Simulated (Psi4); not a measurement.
# AlNH3Cl3 (SMILES [NH3+][Al-]([Cl])([Cl])[Cl]) at PBE0/aug-cc-pVDZ (density fitting, sweep point 2)

We compute the energy of AlNH3Cl3. 

Program for the calculation: Psi4 1.11.

**1. The system as given**

AlNH3Cl3 has 8 atoms, charge 0, and is taken as a singlet. As SMILES, `[NH3+][Al-]([Cl])([Cl])[Cl]`. Geometry: relaxed at PBE0-D4/def2-TZVP.

Bond lengths: N1–Al2 1.997 Å, Al2–Cl3 2.111 Å, Al2–Cl4 2.111 Å, Al2–Cl5 2.111 Å, N1–H6 1.016 Å, N1–H7 1.016 Å, N1–H8 1.016 Å. Some angles: N1–Al2–Cl3 101.0°, N1–Al2–Cl4 101.0°, N1–Al2–Cl5 101.0°, Cl3–Al2–Cl4 116.5°, Cl3–Al2–Cl5 116.4°, Cl4–Al2–Cl5 116.4°, Al2–N1–H6 110.8°, Al2–N1–H7 110.8°, Al2–N1–H8 110.8°, H6–N1–H7 108.1°.

**2. A single-point energy at PBE0/aug-cc-pVDZ (density fitting, sweep point 2)**

The input, run.py:

```python
import psi4

psi4.set_memory('1600 MB')
psi4.set_num_threads(1)
psi4.set_output_file('alcl3h3n.out', False)

mol = psi4.geometry("""
N     -0.688700    -0.243700     0.686900
Al     0.690200     0.222000    -0.679800
Cl     2.132400    -1.278300    -0.324300
Cl    -0.431600     0.046500    -2.459600
Cl     1.204500     2.180300    -0.081700
H     -0.296800    -0.203400     1.623800
H     -1.472100     0.402400     0.644500
H     -1.045700    -1.183000     0.534400
symmetry c1
""")

psi4.set_options({
    'basis': 'aug-cc-pVDZ',
    'reference': 'rks',
    'scf_type': 'df',
    'guess': 'core',
})

E = psi4.energy("pbe0")
print(f'pbe0 energy: {E:.10f} Eh')
for k, v in sorted(psi4.core.scalar_variables().items()):
    print(f'{k:45s} {v:18.10f}')
```

The run is started by

```console
$ python run.py
```

alcl3h3n.out:

```text
[...]
  Running in c1 symmetry.
[...]
  Nuclear repulsion =  420.704226816313280
[...]
  Multiplicity = 1
[...]
  Nalpha       = 37
  Nbeta        = 37
[...]
    Number of basis functions: 158
[...]
   @DF-RKS iter   1: -1639.59568617218019   -1.63960e+03   3.15908e-02 DIIS/ADIIS
[...]
   @DF-RKS iter  11: -1679.25175189755578   -1.09890e-07   7.88714e-07 DIIS
[...]
    Orbital Energies [Eh]
    ---------------------
    Doubly Occupied:
       1A   -101.694936     2A   -101.694916     3A   -101.694894
       4A    -56.239433     5A    -14.498776     6A     -9.511897
       7A     -9.511872     8A     -9.511850     9A     -7.242829
      10A     -7.242811    11A     -7.242801    12A     -7.238856
      13A     -7.238835    14A     -7.238810    15A     -7.238561
      16A     -7.238539    17A     -7.238511    18A     -4.244846
      19A     -2.775575    20A     -2.774774    21A     -2.774772
      22A     -1.004052    23A     -0.834636    24A     -0.818770
      25A     -0.818737    26A     -0.594819    27A     -0.594803
      28A     -0.504366    29A     -0.420082    30A     -0.386923
      31A     -0.386892    32A     -0.339441    33A     -0.339070
      34A     -0.339061    35A     -0.329103    36A     -0.329077
[...]
  @DF-RKS Final Energy: -1679.25175189755578
   => Energetics <=
    Nuclear Repulsion Energy =            420.7042268163132803
    One-Electron Energy =               -3159.7180314534471108
    Two-Electron Energy =                1143.5873182194504807
    DFT Exchange-Correlation Energy =     -83.8252654798723285
    Empirical Dispersion Energy =           0.0000000000000000
    VV10 Nonlocal Energy =                  0.0000000000000000
    Total Energy =                      -1679.2517518975557778
[...]
 Multipole Moments:
 ------------------------------------------------------------------------------------
     Multipole            Electronic (a.u.)      Nuclear  (a.u.)        Total (a.u.)
 ------------------------------------------------------------------------------------
 L = 1.  Multiply by 2.5417464519 to convert [e a0] to [Debye]
 Dipole X            :          3.6283471           -5.3110697           -1.6827226
 Dipole Y            :          1.2254530           -1.7942476           -0.5687946
 Dipole Z            :         -3.5964735            5.2634005            1.6669270
 Magnitude           :                                                    2.4359245
[...]
```

The script printed:

```text
pbe0 energy: -1679.2517518976 Eh
CURRENT ENERGY                                  -1679.2517518976
CURRENT REFERENCE ENERGY                        -1679.2517518976
DD SOLVATION ENERGY                                 0.0000000000
DFT FUNCTIONAL TOTAL ENERGY                     -1679.2517518976
DFT TOTAL ENERGY                                -1679.2517518976
DFT VV10 ENERGY                                     0.0000000000
DFT XC ENERGY                                     -83.8252654799
GRID ELECTRONS ALPHA                               37.0000053053
GRID ELECTRONS BETA                                37.0000053053
GRID ELECTRONS TOTAL                               74.0000106106
NUCLEAR REPULSION ENERGY                          420.7042268163
ONE-ELECTRON ENERGY                             -3159.7180314534
PCM POLARIZATION ENERGY                             0.0000000000
PE ENERGY                                           0.0000000000
SCF ITERATION ENERGY                            -1679.2517518976
SCF ITERATIONS                                     11.0000000000
SCF TOTAL ENERGY                                -1679.2517518976
TWO-ELECTRON ENERGY                              1143.5873182195
XC GRID RADIAL POINTS                              75.0000000000
XC GRID SPHERICAL POINTS                          302.0000000000
XC GRID TOTAL POINTS                           173736.0000000000
```

It took 17 s on 1 thread of Intel Xeon Platinum 8375C at 2.90GHz (Ice Lake), shared host; peak memory 1.1 GiB.

**3. Summary of results**

Level: PBE0/aug-cc-pVDZ (density fitting, sweep point 2).

| quantity | value |
| --- | --- |
| total energy | -1679.25175 Eh |
| dipole moment | 6.19 D |
| HOMO energy | -8.57 eV |
| LUMO energy | -1.20 eV |
| HOMO–LUMO gap | 7.36 eV |
